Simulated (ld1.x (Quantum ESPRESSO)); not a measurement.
# Th: related potentials compared

One potential is built and tested. Then a few of its settings are changed, to learn what that costs or gains.

Method: ld1.x (Quantum ESPRESSO) 7.5, PBE, fully relativistic.

1 further run of the same task is left out (it didn't finish).

**1. Starting point**

The settings as typed:

| Quantity | Value |
| --- | --- |
| element | thorium (Th, Z = 90) |
| type | norm-conserving Troullier–Martins (Kleinman–Bylander form) |
| frozen core | [Xe] 4f14 5d10 |
| valence charge | 12 |
| reference configuration | 5f0 6s2 6p6 6d2 7s0 7p0 (charge +2) |
| partial waves | 6s (bound): rc 1.95 bohr; 6p (bound): rc 2.30 bohr; 6d (bound): rc 2.30 bohr; 5f (bound, empty): rc 1.25 bohr |
| local potential | the f channel |
| core correction | a·sin(br)/r model core inside 0.84 bohr |

An earlier all-electron run gives the scale for the radii.

All-electron outer shells of the reference configuration (PBE, scalar-relativistic, ld1.x):

| shell | level (eV) | outermost node (bohr) | outermost maximum (bohr) |
| --- | --- | --- | --- |
| 5p | -203.57 | 0.42 | 0.73 |
| 5d | -103.88 | 0.44 | 0.83 |
| 6s | -58.80 | 0.81 | 1.42 |
| 6p | -36.16 | 0.92 | 1.67 |
| 5f | -16.62 | 0.46 | 1.15 |
| 7s | -14.99 | 1.80 | 3.28 |
| 6d | -14.90 | 1.12 | 2.31 |
| 7p | -10.27 | 2.21 | 4.16 |

**2. The first potential**

Contents of Th.in:

```
 &input
   title='Th', zed=90., rel=2, dft='PBE', iswitch=3,
   config='[Rn] 5f0 6d2 7s0 7p0', rel_dist='average',
   nld=7, rlderiv=2.50, eminld=-6.0, emaxld=5.0, deld=0.02
 /
 &inputp
   pseudotype=2, tm=.true., lloc=3,
   nlcc=.true., rcore=0.84,
   file_pseudopw='Th.UPF', file_wfcaegen='ae.wfc', file_wfcncgen='nc.wfc', file_beta='beta', file_chi='chi'
 /
4
6S  1  0   2.00   0.00  1.95  1.95  0.0
6P  2  1   6.00   0.00  2.30  2.30  0.0
6D  3  2   2.00   0.00  2.30  2.30  0.0
5F  4  3   0.00   0.00  1.25  1.25  0.0
 &test
   configts(1)='5f0 6s2 6p6 6d2 7s0 7p0'
 /
```

On the command line:

```
ld1.x < Th.in > Th.out
```

What the program wrote to Th.out (without the banner and most projector matrices):

```text
     Program LD1 v.7.5
     --------------------------- All-electron run ----------------------------

     Th
     dirac relativistic calculation

     atomic number is 90.00
     dft =PBE   lsd =0 sic =0 latt =0  beta=0.20 tr2=1.0E-14
     Exchange-correlation= PBE
                           (   1   4   3   4   0   0   0)
     mesh =1289 r(mesh) =  99.50325 a.u. xmin = -7.00 dx = 0.01250
     1 Ry =  13.60569312 eV, c = 137.03599908

     n l j   nl                  e(Ry)          e(Ha)          e(eV)
     Spin orbit split results
     1 0 0.5 1S 1( 2.00)     -8072.3553     -4036.1776   -109829.9889
     2 0 0.5 2S 1( 2.00)     -1495.9460      -747.9730    -20353.3824
     2 1 0.5 2P 1( 2.00)     -1441.1317      -720.5658    -19607.5952
     2 1 1.5 2P 1( 4.00)     -1188.6714      -594.3357    -16172.6987
     3 0 0.5 3S 1( 2.00)      -375.5438      -187.7719     -5109.5336
     3 1 0.5 3P 1( 2.00)      -350.7298      -175.3649     -4771.9219
     3 1 1.5 3P 1( 4.00)      -292.9034      -146.4517     -3985.1543
     4 0 0.5 4S 1( 2.00)       -95.1135       -47.5567     -1294.0850
     4 1 0.5 4P 1( 2.00)       -84.0269       -42.0135     -1143.2445
     4 1 1.5 4P 1( 4.00)       -69.1241       -34.5620      -940.4806
     3 2 1.5 3D 1( 4.00)      -253.4446      -126.7223     -3448.2893
     3 2 2.5 3D 1( 6.00)      -241.5864      -120.7932     -3286.9506
     5 0 0.5 5S 1( 2.00)       -21.6749       -10.8374      -294.9018
     5 1 0.5 5P 1( 2.00)       -17.4608        -8.7304      -237.5664
     5 1 1.5 5P 1( 4.00)       -14.0474        -7.0237      -191.1240
     4 2 1.5 4D 1( 4.00)       -51.4173       -25.7086      -699.5677
     4 2 2.5 4D 1( 6.00)       -48.6627       -24.3313      -662.0892
     6 0 0.5 6S 1( 2.00)        -4.3004        -2.1502       -58.5102
     5 2 1.5 5D 1( 4.00)        -7.8955        -3.9477      -107.4237
     5 2 2.5 5D 1( 6.00)        -7.3930        -3.6965      -100.5874
     4 3 2.5 4F 1( 6.00)       -25.4407       -12.7203      -346.1382
     4 3 3.5 4F 1( 8.00)       -24.7385       -12.3692      -336.5841
     6 1 0.5 6P 1( 2.00)        -3.0859        -1.5430       -41.9865
     6 1 1.5 6P 1( 4.00)        -2.5052        -1.2526       -34.0854
     5 3 2.5 5F 1( 0.00)        -1.2378        -0.6189       -16.8413
     5 3 3.5 5F 1( 0.00)        -1.1884        -0.5942       -16.1685
     6 2 1.5 6D 1( 0.80)        -1.1220        -0.5610       -15.2658
     6 2 2.5 6D 1( 1.20)        -1.0725        -0.5362       -14.5917
     7 0 0.5 7S 1( 0.00)        -1.1008        -0.5504       -14.9765
     7 1 0.5 7P 1( 0.00)        -0.8231        -0.4116       -11.1992
     7 1 1.5 7P 1( 0.00)        -0.7318        -0.3659        -9.9562
     Averaged results
     1 0     1S 1( 2.00)     -8072.3553     -4036.1776   -109829.9889
     2 0     2S 1( 2.00)     -1495.9460      -747.9730    -20353.3824
     2 1     2P 1( 6.00)     -1272.8248      -636.4124    -17317.6642
     3 0     3S 1( 2.00)      -375.5438      -187.7719     -5109.5336
     3 1     3P 1( 6.00)      -312.1789      -156.0894     -4247.4101
     4 0     4S 1( 2.00)       -95.1135       -47.5567     -1294.0850
     4 1     4P 1( 6.00)       -74.0917       -37.0458     -1008.0686
     3 2     3D 1(10.00)      -246.3297      -123.1648     -3351.4861
     5 0     5S 1( 2.00)       -21.6749       -10.8374      -294.9018
     5 1     5P 1( 6.00)       -15.1852        -7.5926      -206.6048
     4 2     4D 1(10.00)       -49.7645       -24.8823      -677.0806
     6 0     6S 1( 2.00)        -4.3004        -2.1502       -58.5102
     5 2     5D 1(10.00)        -7.5940        -3.7970      -103.3219
     4 3     4F 1(14.00)       -25.0394       -12.5197      -340.6787
     6 1     6P 1( 6.00)        -2.6988        -1.3494       -36.7191
     5 3     5F 1( 0.00)        -1.2096        -0.6048       -16.4568
     6 2     6D 1( 2.00)        -1.0923        -0.5461       -14.8613
     7 0     7S 1( 0.00)        -1.1008        -0.5504       -14.9765
     7 1     7P 1( 0.00)        -0.7622        -0.3811       -10.3705

     final scf error:  3.7E-15 reached in  35 iterations

     Etot =  -53071.661836 Ry,  -26535.830918 Ha, -722076.744469 eV

     Ekin =   64377.136342 Ry,   32188.568171 Ha,  875895.561204 eV
     Encl = -136304.449181 Ry,  -68152.224590 Ha,-1854516.506852 eV
     Eh   =   19774.086876 Ry,    9887.043438 Ha,  269040.157817 eV
     Exc  =    -918.435873 Ry,    -459.217936 Ha,  -12495.956638 eV

     normalization and overlap integrals

     s(1S/1S) =  1.000000  <r> =   0.0141  <r2> =    0.0003  r(max) =   0.0084
     s(2S/2S) =  1.000000  <r> =   0.0584  <r2> =    0.0041  r(max) =   0.0498
     s(2P/2P) =  1.000000  <r> =   0.0475  <r2> =    0.0028  r(max) =   0.0364
     s(2P/2P) =  1.000000  <r> =   0.0574  <r2> =    0.0040  r(max) =   0.0445
     s(3S/3S) =  1.000000  <r> =   0.1520  <r2> =    0.0266  r(max) =   0.1405
     s(3P/3P) =  1.000000  <r> =   0.1430  <r2> =    0.0240  r(max) =   0.1320
     s(3P/3P) =  1.000000  <r> =   0.1610  <r2> =    0.0301  r(max) =   0.1477
     s(4S/4S) =  1.000000  <r> =   0.3314  <r2> =    0.1241  r(max) =   0.3167
     s(4P/4P) =  1.000000  <r> =   0.3303  <r2> =    0.1243  r(max) =   0.3128
     s(4P/4P) =  1.000000  <r> =   0.3663  <r2> =    0.1525  r(max) =   0.3457
     s(3D/3D) =  1.000000  <r> =   0.1390  <r2> =    0.0227  r(max) =   0.1151
     s(3D/3D) =  1.000000  <r> =   0.1443  <r2> =    0.0243  r(max) =   0.1195
     s(5S/5S) =  1.000000  <r> =   0.6979  <r2> =    0.5446  r(max) =   0.6621
     s(5P/5P) =  1.000000  <r> =   0.7287  <r2> =    0.5963  r(max) =   0.6789
     s(5P/5P) =  1.000000  <r> =   0.8077  <r2> =    0.7320  r(max) =   0.7503
     s(4D/4D) =  1.000000  <r> =   0.3643  <r2> =    0.1530  r(max) =   0.3329
     s(4D/4D) =  1.000000  <r> =   0.3753  <r2> =    0.1621  r(max) =   0.3457
     s(6S/6S) =  1.000000  <r> =   1.5362  <r2> =    2.6324  r(max) =   1.4193
     s(5D/5D) =  1.000000  <r> =   0.9134  <r2> =    0.9476  r(max) =   0.8189
     s(5D/5D) =  1.000000  <r> =   0.9417  <r2> =    1.0073  r(max) =   0.8502
     s(4F/4F) =  1.000000  <r> =   0.3676  <r2> =    0.1589  r(max) =   0.2938
     s(4F/4F) =  1.000000  <r> =   0.3731  <r2> =    0.1635  r(max) =   0.2975
     s(6P/6P) =  1.000000  <r> =   1.7134  <r2> =    3.2902  r(max) =   1.5491
     s(6P/6P) =  1.000000  <r> =   1.9268  <r2> =    4.1602  r(max) =   1.7336
     s(5F/5F) =  1.000000  <r> =   1.5355  <r2> =    2.8783  r(max) =   1.1334
     s(5F/5F) =  1.000000  <r> =   1.5729  <r2> =    3.0255  r(max) =   1.1621
     s(6D/6D) =  1.000000  <r> =   2.7023  <r2> =    8.3218  r(max) =   2.2823
     s(6D/6D) =  1.000000  <r> =   2.7994  <r2> =    8.9269  r(max) =   2.3695
     s(7S/7S) =  1.000000  <r> =   3.5795  <r2> =   14.2509  r(max) =   3.2795
     s(7P/7P) =  1.000000  <r> =   4.2025  <r2> =   19.6516  r(max) =   3.8102
     s(7P/7P) =  1.000000  <r> =   4.6304  <r2> =   23.8080  r(max) =   4.2639

     ------------------------ End of All-electron run ------------------------

     --------------------- Generating NC pseudopotential ---------------------

      Generating local pot.: lloc=3, j= 2.50, matching radius rcloc =   1.2500

      Generating local pot.: lloc=3, j= 3.50, matching radius rcloc =   1.2500

      Computing core charge for nlcc:

       r > 0.85 : true rho core
       r < 0.85 : rho core = a sin(br)/r    a=  49.15  b=   2.82

      Integrated core pseudo-charge :  23.78

     Fully relativistic calculation: |psi|^2

     Wfc 6S LC norm =  0.99973222 SC norm =  0.00026716 missing  0.00000062

     Wfc 6P LC norm =  0.99978539 SC norm =  0.00021413 missing  0.00000047

     Wfc 6P LC norm =  0.99982927 SC norm =  0.00016762 missing  0.00000312

     Wfc 6D LC norm =  0.99991428 SC norm =  0.00008549 missing  0.00000023

     Wfc 6D LC norm =  0.99992003 SC norm =  0.00007047 missing  0.00000950

      Wfc   6S  rcut= 1.964  Using Troullier-Martins method

      Wfc   6P  rcut= 2.282  Using Troullier-Martins method

      Wfc   6P  rcut= 2.282  Using Troullier-Martins method

      Wfc   6D  rcut= 2.282  Using Troullier-Martins method

      Wfc   6D  rcut= 2.282  Using Troullier-Martins method

     ------------------- End of pseudopotential generation -------------------

     [... the all-electron block is printed once more ...]


     Computing logarithmic derivative in   2.50668

       Warning: n=2, l=0 expected 1 nodes, found 2
       Setting wfc to zero for this iteration
       (This warning will only be printed once per wavefunction)

       Warning: n=3, l=1 expected 1 nodes, found 2
       Setting wfc to zero for this iteration
       (This warning will only be printed once per wavefunction)

     Computing logarithmic derivative in   2.50668
     Computing the partial wave expansion
     R is outside the sphere for l=    0 j= 0.50
     R is outside the sphere for l=    1 j= 0.50
     R is outside the sphere for l=    1 j= 1.50
     R is outside the sphere for l=    2 j= 1.50
     R is outside the sphere for l=    2 j= 2.50
       no projector for channel:   3
       no projector for channel:   3

     ---------------------- Testing the pseudopotential ----------------------

     Th
     dirac relativistic calculation

     atomic number is 90.00   valence charge is 12.00
     dft =PBE   lsd =0 sic =0 latt =0  beta=0.20 tr2=1.0E-14
     mesh =1289 r(mesh) =  99.50325 xmin = -7.00 dx = 0.01250

     n l  j  nl             e AE (Ry)       e PS (Ry)    De AE-PS (Ry)
     4 3 2.5 5F   1( 0.00)       -1.23781       -1.20899       -0.02882  !
     4 3 3.5 5F   1( 0.00)       -1.18836       -1.20899        0.02063  !
     1 0 0.5 6S   1( 2.00)       -4.30042       -4.30043        0.00001
     2 1 0.5 6P   1( 2.00)       -3.08595       -3.08595        0.00000
     2 1 1.5 6P   1( 4.00)       -2.50523       -2.50524        0.00001
     3 2 1.5 6D   1( 0.80)       -1.12202       -1.12200       -0.00001
     3 2 2.5 6D   1( 1.20)       -1.07247       -1.07247        0.00000
     2 0 0.5 7S   1( 0.00)       -1.10076       -1.10076        0.00000
     3 1 0.5 7P   1( 0.00)       -0.82312       -0.82312        0.00000
     3 1 1.5 7P   1( 0.00)       -0.73177       -0.73177        0.00000

     eps = 3.9E-16  iter =  9

     Etot =  -53071.661836 Ry,  -26535.830918 Ha, -722076.744469 eV
     Etotps =  -129.957991 Ry,     -64.978996 Ha,   -1768.168546 eV

     Ekin =      15.543378 Ry,       7.771689 Ha,     211.478430 eV
     Encl =    -142.058424 Ry,     -71.029212 Ha,   -1932.803322 eV
     Ehrt =      45.727803 Ry,      22.863901 Ha,     622.158454 eV
     Ecxc =     -69.799399 Ry,     -34.899700 Ha,    -949.669208 eV
     (Ecc =     -59.035775 Ry,     -29.517888 Ha,    -803.222640 eV)
     Epseu=      20.628651 Ry,      10.314326 Ha,     280.667101 eV

     ---------------------- End of pseudopotential test ----------------------
```

Run time: 3.6 s. Hardware: 1 thread, shared host. (Generation and the later configuration tests together.)

[end of part 1 of 2]
